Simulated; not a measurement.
# Zr2C: further runs on a relaxed guess, part 3 of 3

Aim: for this structure of Zr2C, compute bands, density of states and charges, tighten the relaxation, test it by its phonons and repeat the electronic structure at other levels of theory.

DFT PBE, scalar-relativistic, plane waves, PAW. Earlier steps stand in the parts before.

### 5 Phonons at the zone centre

input.yaml reads:

```yaml
crystal:
  lattice:
    - [1.6684896297, 0.9633029368, 5.3882184908]
    - [-1.6684896297, 0.9633029368, 5.3882184908]
    - [0.0, -1.9266058737, 5.3882184908]
  atoms:
    - { symbol: Zr, position: [0.2556085983, 0.2556085983, 0.2556085983] }
    - { symbol: Zr, position: [0.7443914017, 0.7443914017, 0.7443914017] }
    - { symbol: C, position: [0.0, 0.0, 0.0] }
basis:
  ecutwfc: 420
kpoints:
  mp_grid: { grid: [18, 18, 18] }
hamiltonian:
  xc: pbe
scf:
  occupations: { method: fermi_dirac, width: 0.15 }
output:
  eigenvalues: true
phonons:
  method: dfpt
  eigenvectors: true
```

Started as:

```bash
$ dft run input.yaml --threads 1 --pin off --max-ram 3072MiB --backend cpu --events-out ev --progress --plain --runs-dir out
```

Log:

```text
Warning: RAYON_NUM_THREADS=1 ignored (pool sized by the plan → 1); use --threads N
band count auto-derived: 19 (N_el = 28.0; filled up to band 14; 18 by the electrons, moments and atoms)
Engine: dft, aarch64-unknown-linux-gnu
Pseudopotentials: kind: paw
Pseudopotential: Zr, paw, valence charge 12, recommended cutoff 420 eV (normal), Zr.paw
Pseudopotential: C, paw, valence charge 4, recommended cutoff 420 eV (normal), C.paw
Functional definition: PBE
  parameter kappa = 0.804
  parameter beta = 0.06672455060314922
  exchange = pbe_x(kappa = kappa, mu = beta*pi^2/3)
  correlation = pbe_c(beta = beta)
Crystal: 3 atoms, lattice volume = 51.962 Å³
Basis set: ecut = 420 eV, 1033 PW (Γ), exchange–correlation on 80×80×80 points (8 copies of the dense FFT grid, shifted against one another)
Bands: 19, of which v1, the nominal top of the filled ones, is band 14 counted from 1 (13 counted from 0)
Symmetry: 12 space group operations
k-points: 1550 of 5832 (irreducible under 2 space group operations, time reversal used)
Non-local potential: Zr, projectors of the file, l = 0: 3, l = 1: 2, l = 2: 2, l = 3: 2
Non-local potential: C, projectors of the file, l = 0: 2, l = 1: 2, l = 2: 1
PAW form: soft (Blöchl's): semilocal exchange-correlation on the pseudo side does not see the compensation charge
PAW one-centre angular grid: Zr, 590 points (default); XC on 64 Gauss nodes
PAW one-centre angular grid: C, 110 points (default); XC on 64 Gauss nodes
Initial density: superposition of atomic densities (neutral atoms: chi_scale 0, normalization atom), corrected by the library's trained network
Initial wavefunctions: pseudopotential atomic-orbital guess
Functional: x = pbe(κ = 0.804, μ = 0.2195149727645171), c = pbe(β = 0.06672455060314922)
SCF iter   1: F=—  HF=-8620.601125 eV  |F-HF|=—  |Δ(HF+E_count)|=         —  Δρ=5.78e-3  dr2=2.39e-2  ethr=1.77e-3  ⟨swp⟩=4.7  Hψ=116398  notcnv=0
preconditioner: auto → Kerker (q_TF=auto, 2.461 Å⁻¹)  [metal: Δε(μ)=0.006 eV  Ē_g=6.138 eV  σ=0.150 eV  W_gap=0.01  n_scr=16 (ndim 8)  ℏωp=17.8 eV  f_vac=0.000  D(μ)=1.64/eV (n_scr^D=16)]
SCF iter   2: F=—  HF=-8620.596830 eV  |F-HF|=—  |Δ(HF+E_count)|=   4.30e-3  Δρ=3.44e-3  dr2=1.05e-2  ethr=8.52e-5  ⟨swp⟩=1.0  Hψ=41863  notcnv=0
SCF iter   3: F=—  HF=-8620.594447 eV  |F-HF|=—  |Δ(HF+E_count)|=   2.38e-3  Δρ=6.90e-4  dr2=4.48e-4  ethr=3.75e-5  ⟨swp⟩=2.4  Hψ=38750  notcnv=0
SCF iter   4: F=—  HF=-8620.594374 eV  |F-HF|=—  |Δ(HF+E_count)|=   7.33e-5  Δρ=2.56e-4  dr2=2.95e-5  ethr=1.60e-6  ⟨swp⟩=2.0  Hψ=37813  notcnv=0
SCF iter   5: F=—  HF=-8620.594369 eV  |F-HF|=—  |Δ(HF+E_count)|=   4.53e-6  Δρ=5.61e-5  dr2=2.36e-6  ethr=1.05e-7  ⟨swp⟩=2.3  Hψ=42950  notcnv=0
SCF iter   6: F=—  HF=-8620.594369 eV  |F-HF|=—  |Δ(HF+E_count)|=   1.03e-8  Δρ=1.74e-5  dr2=1.37e-7  ethr=8.44e-9  ⟨swp⟩=2.8  Hψ=43796  notcnv=0
SCF iter   7: F=—  HF=-8620.594369 eV  |F-HF|=—  |Δ(HF+E_count)|=   1.04e-8  Δρ=2.40e-6  dr2=4.96e-9  ethr=4.90e-10  ⟨swp⟩=2.9  Hψ=55898  notcnv=0
SCF iter   8: F=—  HF=-8620.594369 eV  |F-HF|=—  |Δ(HF+E_count)|=  2.84e-10  Δρ=5.49e-7  dr2=2.44e-10  ethr=1.77e-11  ⟨swp⟩=2.1  Hψ=36493  notcnv=0
SCF iter   9: F=—  HF=-8620.594369 eV  |F-HF|=—  |Δ(HF+E_count)|=  4.18e-11  Δρ=1.44e-7  dr2=1.69e-11  ethr=1.00e-12  ⟨swp⟩=2.0  Hψ=33394  notcnv=0
SCF iter  10: F=-8620.594369 eV  HF=-8620.594369 eV  |F-HF|=0.00e0  |Δ(HF+E_count)|=  1.82e-12  Δρ=2.83e-8  dr2=2.99e-13  ethr=1.00e-12  ⟨swp⟩=5.0  Hψ=111965  notcnv=0
SCF 1 converged in 10 iterations: F = -8620.594369 eV  dr2 = 2.99e-13
DFPT response loops at Γ: preconditioner auto → Kerker (q_TF=auto, 2.461 Å⁻¹) (partly filled bands, converged f_vac=0.000); β = 1.00, the filter's whole step (`scf.mixing.beta` (0.50) is not read by the response loops under this deck's `scf.mixing.preconditioner`; to damp them name `kerker` or `kerker_dos`, under which they read `scf.mixing.beta`, and type it under 1.00, their step now; both keys bind the ground state too); Broyden in place of MSR1
the response loops of the zone centre start from zero, take more passes and end by a threshold: the memory limit or budget leaves too little room for the subspace of the ground state's own states beside the solves, or none could be made (phonons.method)
```

Wall time 34 min (1 thread of Arm Neoverse V1, shared host).

The run hit its time limit, so its numbers aren't used.

### 6 Level of theory: LDA

input.yaml reads:

```yaml
crystal:
  lattice:
    - [1.6677326798, 0.9628659116, 5.3828681]
    - [-1.6677326798, 0.9628659116, 5.3828681]
    - [0.0, -1.9257318233, 5.3828681]
  atoms:
    - { symbol: Zr, position: [0.255569, 0.255569, 0.255569] }
    - { symbol: Zr, position: [0.744431, 0.744431, 0.744431] }
    - { symbol: C, position: [0.0, 0.0, 0.0] }
basis:
  ecutwfc: 420
kpoints:
  mp_grid: { grid: [18, 18, 18] }
  band_path:
    path:
      - [[0.0, 0.0, 0.0], [0.5, 0.5, 0.5], [0.81200225, 0.18799775, 0.5]]
      - [[0.5, -0.18799775, 0.18799775], [0.5, 0.0, 0.0], [0.0, 0.0, 0.0], [0.34399887, -0.34399887, 0.0]]
      - [[0.65600113, 0.0, 0.34399887], [0.5, 0.0, 0.5], [0.0, 0.0, 0.0]]
    npoints: 14
hamiltonian:
  xc: lda
scf:
  occupations: { method: gaussian, width: 0.1 }
  n_extra_bands: 7
output:
  forces: true
  stress: true
  eigenvalues: true
  populations: true
  dos: { projected: true, de: 0.02, nscf_kmesh: { grid: [22, 22, 22] } }
  bader: true
  write_density: true
  write_potential: true
  elf: true
  volumetric_format: npy
```

Started as:

```bash
$ dft run input.yaml --threads 1 --pin off --max-ram 3072MiB --backend cpu --events-out ev --progress --plain --runs-dir out
```

Log:

```text
Warning: RAYON_NUM_THREADS=1 ignored (pool sized by the plan → 1); use --threads N
basis.fft_grid_basis auto: the FFT boxes are laid along the combinations [[1, -1, 0], [0, 1, 0], [0, -1, 1]] of the cell's own vectors, 3.335, 5.717 and 3.335 Å long. The dense box has 24×40×24 points. Along the cell's own vectors, as sized, it would have 40×40×40, 2.78 times as many. Of the 12 symmetry operations that the crystal satisfies within crystal.symmetry.tolerance (time reversal apart; of a slab, those that keep its plane) the dense box along the cell's own vectors carries 12, and the one as laid loses 8 of those. basis.fft_grid_basis: typed keeps the cell's own vectors: state it where this run's energies or levels are differenced outside the engine with another run's, or held beside a run that keeps those vectors. Those combinations have planes normal to reciprocal vector 3, as the cell's own vectors have. Each planar average written beside output.write_density, output.write_potential has a row for each plane of the box: 24. The volumetric files lie along those combinations, not along the cell's own vectors: a cube or XSF file states them, and fields.json those of NumPy files.
scf.n_extra_bands = 7 over 14 filled bands (N_el = 28.0): the run solves 21 bands
[... 4 set-up lines as earlier in the session ...]
Functional definition: SPW92
  exchange = slater_x
  correlation = pw_c
Crystal: 3 atoms, lattice volume = 51.863 Å³
Basis set: ecut = 420 eV, 1031 PW (Γ), FFT grids on a1−a2, a2, −a2+a3
Bands: 21, of which v1, the nominal top of the filled ones, is band 14 counted from 1 (13 counted from 0)
[... 2 set-up lines as earlier in the session ...]
k-points: 580 of 5832
[... 3 set-up lines as earlier in the session ...]
PAW frozen core: Zr, regenerated for the run's functional, and the local potential with it (the file was generated under x = pbe(κ = 0.804, μ = 0.2195149727645171), c = pbe(β = 0.06672455060314922))
PAW frozen core: C, regenerated for the run's functional, and the local potential with it (the file was generated under x = pbe(κ = 0.804, μ = 0.2195149727645171), c = pbe(β = 0.06672455060314922))
[... 4 set-up lines as earlier in the session ...]
Functional: x = slater, c = lda
SCF iter   1: F=—  HF=-8399.909567 eV  |F-HF|=—  |Δ(HF+E_count)|=         —  Δρ=8.22e-3  dr2=3.66e-2  ethr=1.77e-3  ⟨swp⟩=5.0  Hψ=47972  notcnv=0
preconditioner: auto → Kerker (q_TF=auto, 2.462 Å⁻¹)  [metal: Δε(μ)=0.001 eV  Ē_g=6.838 eV  σ=0.100 eV  W_gap=0.01  n_scr=16 (ndim 8)  ℏωp=17.9 eV  f_vac=0.000  D(μ)=1.54/eV (n_scr^D=14)]
SCF iter   2: F=—  HF=-8399.902012 eV  |F-HF|=—  |Δ(HF+E_count)|=   7.55e-3  Δρ=4.72e-3  dr2=1.56e-2  ethr=1.31e-4  ⟨swp⟩=1.0  Hψ=16820  notcnv=0  defer=1
SCF iter   3: F=—  HF=-8399.897986 eV  |F-HF|=—  |Δ(HF+E_count)|=   4.03e-3  Δρ=9.48e-4  dr2=8.36e-4  ethr=5.56e-5  ⟨swp⟩=2.1  Hψ=12988  notcnv=0  defer=1
SCF iter   4: F=—  HF=-8399.897772 eV  |F-HF|=—  |Δ(HF+E_count)|=   2.13e-4  Δρ=3.04e-4  dr2=8.19e-5  ethr=2.99e-6  ⟨swp⟩=2.0  Hψ=14648  notcnv=0  defer=1
SCF iter   5: F=—  HF=-8399.897754 eV  |F-HF|=—  |Δ(HF+E_count)|=   1.84e-5  Δρ=6.48e-5  dr2=3.19e-6  ethr=2.93e-7  ⟨swp⟩=2.1  Hψ=13963  notcnv=0  defer=1
SCF iter   6: F=—  HF=-8399.897753 eV  |F-HF|=—  |Δ(HF+E_count)|=   7.82e-7  Δρ=2.06e-5  dr2=4.96e-7  ethr=1.14e-8  ⟨swp⟩=2.1  Hψ=14772  notcnv=0  defer=1
SCF iter   7: F=-8399.897753 eV  HF=-8399.897753 eV  |F-HF|=9.18e-9  |Δ(HF+E_count)|=   1.07e-7  Δρ=4.60e-6  dr2=1.90e-8  ethr=3.57e-10  ⟨swp⟩=11.8  Hψ=70981  notcnv=0
SCF 1 converged in 7 iterations: F = -8399.897753 eV  dr2 = 1.90e-8
NSCF: frozen V_eff on 101 k-points
NSCF: frozen V_eff on 1024 k-points
SCF converged after 7 iterations
Free energy (F): -8399.897753 eV
Harris-Foulkes:  -8399.897753 eV  (|F-HF|=9.18e-9)
Internal energy: -8399.889698 eV  (E = F + TS)
E sigma→0 (E₀):  -8399.893725 eV
Entropy (-TS):   -0.008055 eV (-2.685 meV/atom)
Fermi energy:    13.368766 eV
--- Per-component energies (eV) ---
  E_band       = -179.168685
  E_kinetic    = 755.419789
  E_local      = -1420.669802  (includes V_loc(G=0)·N_el)
  E_nonlocal   = 193.950605
  E_hartree    = 453.508831
  E_xc         = -369.547619
  E_vxc        = -441.681986  (∫ρ·V_xc dr)
  E_paw        = -5788.944278  (= ΣΔE_a)
  E_vpaw       = -173.203871  (= ΣTr[D̂ρ^β])
  E_aug_tail   = 0.000056  (compensation charges beyond the density's cutoff)
  E_ewald      = -2224.410913
  E_core_change = 0.803634  (= ΣΔE_core)
  E_smearing   = -0.008055  (= −TS)
  E_closure    = 0.000000  (closes the sum)
  Σ components = -8399.897753   (vs F -8399.897753, Δ=0.00e0)
--- Forces (eV/Å), atoms counted from 1 ---
  atom   1  Zr     0.00000000    -0.00000000     0.35571839
  atom   2  Zr     0.00000000     0.00000000    -0.35571839
  atom   3  C      0.00000000     0.00000000     0.00000000
  max |Σ_I F_I| component: 1.11e-16 eV/Å
--- Stress (GPa, compression-positive) ---
       -7.671765       0.000000       0.000000
       -0.000000      -7.671765      -0.000000
        0.000000      -0.000000      -7.248268
  P = ⅓ Tr σ = -7.5306 GPa (-75.306 kbar)
--- Band table (eV; the first three rows and the last of 580) ---
  k-point 0: bands = ["-35.0481", "-34.9295", "-13.6328", "-12.8597", "-12.8597", "-12.7803", "-12.7563", "-12.7563", "2.9890", "8.6372", "10.6797", "10.6797", "11.3991", "14.1240", "14.1240", "14.4670", "16.1743", "16.1743", "17.3060", "17.4541", "17.4541"]
  k-point 1: bands = ["-35.0454", "-34.9285", "-13.6248", "-12.8794", "-12.8643", "-12.7822", "-12.7745", "-12.7600", "3.0258", "8.7049", "10.4462", "10.6992", "11.6149", "14.0334", "14.1703", "14.4981", "15.8495", "16.1669", "17.3535", "17.4810", "17.6230"]
  k-point 2: bands = ["-35.0374", "-34.9257", "-13.6013", "-12.9336", "-12.8774", "-12.8267", "-12.7895", "-12.7705", "3.1286", "8.8997", "10.0727", "10.7515", "11.9200", "13.7843", "14.3051", "14.5976", "15.2822", "16.1797", "17.2096", "17.5248", "18.1131"]
  k-point 579: bands = ["-35.0204", "-34.9579", "-13.3994", "-13.0382", "-12.8317", "-12.8317", "-12.7850", "-12.7850", "3.2335", "8.2192", "10.8003", "10.8003", "12.2988", "13.3878", "14.4920", "14.4920", "15.9692", "15.9692", "16.2552", "16.2552", "17.3371"]
--- Löwdin populations: 3 sites ---
  site symbol       q [e]
     0     Zr     11.5687
     1     Zr     11.5687
     2      C      4.7031
  spilling = 0.005700 (of n_electrons = 28.000000)
--- Bader charges: 3 sites ---
  site symbol  charge [e]  shift [e]
     0     Zr      1.0363     0.0007
     1     Zr      1.0364     0.0007
     2      C     -2.0727     0.0015
  estimated error of the sums over rays = 4.4e-4 e
```

Wall time 1.7 min (1 thread of Arm Neoverse V1, shared host); peak memory 0.95 GiB.

Per atom:

```
atom  Löwdin electrons  Bader charge (e)  Bader volume (Å³)
 Zr1             11.57             +1.04               18.8
 Zr2             11.57             +1.04               18.8
  C3              4.70             -2.07               14.3
```

The Löwdin counts miss 0.16 of the 28 electrons, which the atomic orbitals do not span, so they are no charges.

bands.tsv at the labelled points (eV, zero at the Fermi level; the bands nearest the Fermi level):

```tsv
point	band 11	band 12	band 13	band 14	band 15	band 16	band 17	band 18
Γ	-2.69	-2.69	-1.97	0.76	0.76	1.10	2.81	2.81
T	-2.57	-2.57	-1.07	0.02	1.12	1.12	2.60	2.60
H2	-3.55	-2.52	-0.77	-0.54	0.51	1.41	2.65	3.71
H0	-3.55	-2.52	-0.77	-0.54	0.51	1.41	2.65	3.71
L	-2.84	-2.40	-1.44	-0.76	0.21	2.60	2.82	4.25
Γ	-2.69	-2.69	-1.97	0.76	0.76	1.10	2.81	2.81
S0	-3.54	-2.50	-0.89	-0.41	0.50	1.28	2.72	3.85
S2	-3.54	-2.50	-0.89	-0.41	0.50	1.28	2.72	3.85
F	-2.61	-2.58	-1.95	-0.57	1.11	3.44	3.63	4.38
Γ	-2.69	-2.69	-1.97	0.76	0.76	1.10	2.81	2.81
```

Counts of states by energy window (eV from the Fermi level), total and by projection:

```csv
from,to,total,Zr 5s,Zr 4d,C 2p
-8,-7,0.00,0.00,0.00,0.00
-7,-6,0.00,0.00,0.00,0.00
-6,-5,0.01,0.00,0.00,0.00
-5,-4,1.28,0.24,0.47,0.51
-4,-3,1.93,0.19,0.75,0.90
-3,-2,2.77,0.03,1.17,1.50
-2,-1,1.71,0.27,1.19,0.13
-1,0,2.29,0.18,1.83,0.12
0,1,2.09,0.09,1.76,0.13
1,2,1.69,0.03,1.54,0.08
2,3,1.94,0.03,1.70,0.14
```

The solved bands begin to run out at 3.9 eV, so nothing above is shown.

Below -8 eV lie 18 or so more states.

The maps below are laid out on this run's own conventional cell (a, b, c = 3.335, 3.335, 16.149 Å).

Density in a lattice plane of the grid's cell (edges 3.34 and 16.15 Å, at 0.000 of the third edge), which holds Zr and C.

Ten even steps from ' ' (0.11 e/Å³) to '@' (3.20 e/Å³):
```
....  ..  ..
      ..    
            
::..      ..
@@@@      @@
**::      ::
      ..    
      ..    
            
            
            
      ..    
      ..    
**::      ::
@@@@      @@
::..      ..
            
      ..    
....  ..  ..
++--      --
```
Columns run along the first of these edges and rows up along the second, over one cell in 6 and 20 even steps from the bottom left corner. Atoms in the plane (fractional): Zr at (1.00, 0.26), Zr at (1.00, 0.74), C at (0.00, 0.00).

ELF in the same plane.

Values, 12 rows by 6 columns:
```
0.52 0.27 0.18 0.43 0.18 0.27
0.16 0.22 0.38 0.44 0.38 0.22
0.08 0.78 0.21 0.23 0.21 0.78
0.13 0.19 0.55 0.69 0.55 0.19
0.35 0.16 0.18 0.36 0.18 0.16
0.82 0.70 0.40 0.26 0.40 0.70
0.35 0.16 0.18 0.36 0.18 0.16
0.13 0.19 0.55 0.69 0.55 0.19
0.08 0.78 0.21 0.23 0.21 0.78
0.16 0.22 0.38 0.44 0.38 0.22
0.52 0.27 0.18 0.43 0.18 0.27
0.01 0.71 0.57 0.18 0.57 0.71
```
Columns run along the first of these edges and rows up along the second, over one cell in 6 and 12 even steps from the bottom left corner. Atoms in the plane (fractional): Zr at (1.00, 0.26), Zr at (1.00, 0.74), C at (0.00, 0.00).

Both are smooth fields of the valence electrons: close to the nuclei they are not physical.

The highest ELF values outside the cores: 0.82 between the atoms, 2.4 Å from Zr; 0.80 in the shell around C, 0.7 Å from C.

### 7 The levels side by side

```
level  gap (eV)  pressure (GPa)  CPU time  against the first
  PBE      0.00             0.0   1.8 min                × 1
  LDA      0.00            -7.5   1.7 min             × 0.94
```

All at the geometry relaxed with the first.

### 8 Results

What follows sums up all 3 parts.

| quantity | value |
| --- | --- |
| gap | none (metal) |
| states at the Fermi level | 1.64 per eV per cell |
| Bader charges | Zr +1.08, C -2.16 e |
| gap (LDA) | none (metal) |
| states at the Fermi level (LDA) | 1.61 per eV per cell |
| Bader charges (LDA) | Zr +1.04, C -2.07 e |

Bands cross the Fermi level: a metal at this level of theory. Of the projected weight within 0.25 eV of the Fermi level, the largest part is Zr 4d (89 %). Charge transfer between the atoms is strong (Bader charges up to 2.2 e). All levels find a metal. At this fixed cell LDA gives -7.5 GPa, so it would relax to a smaller volume.
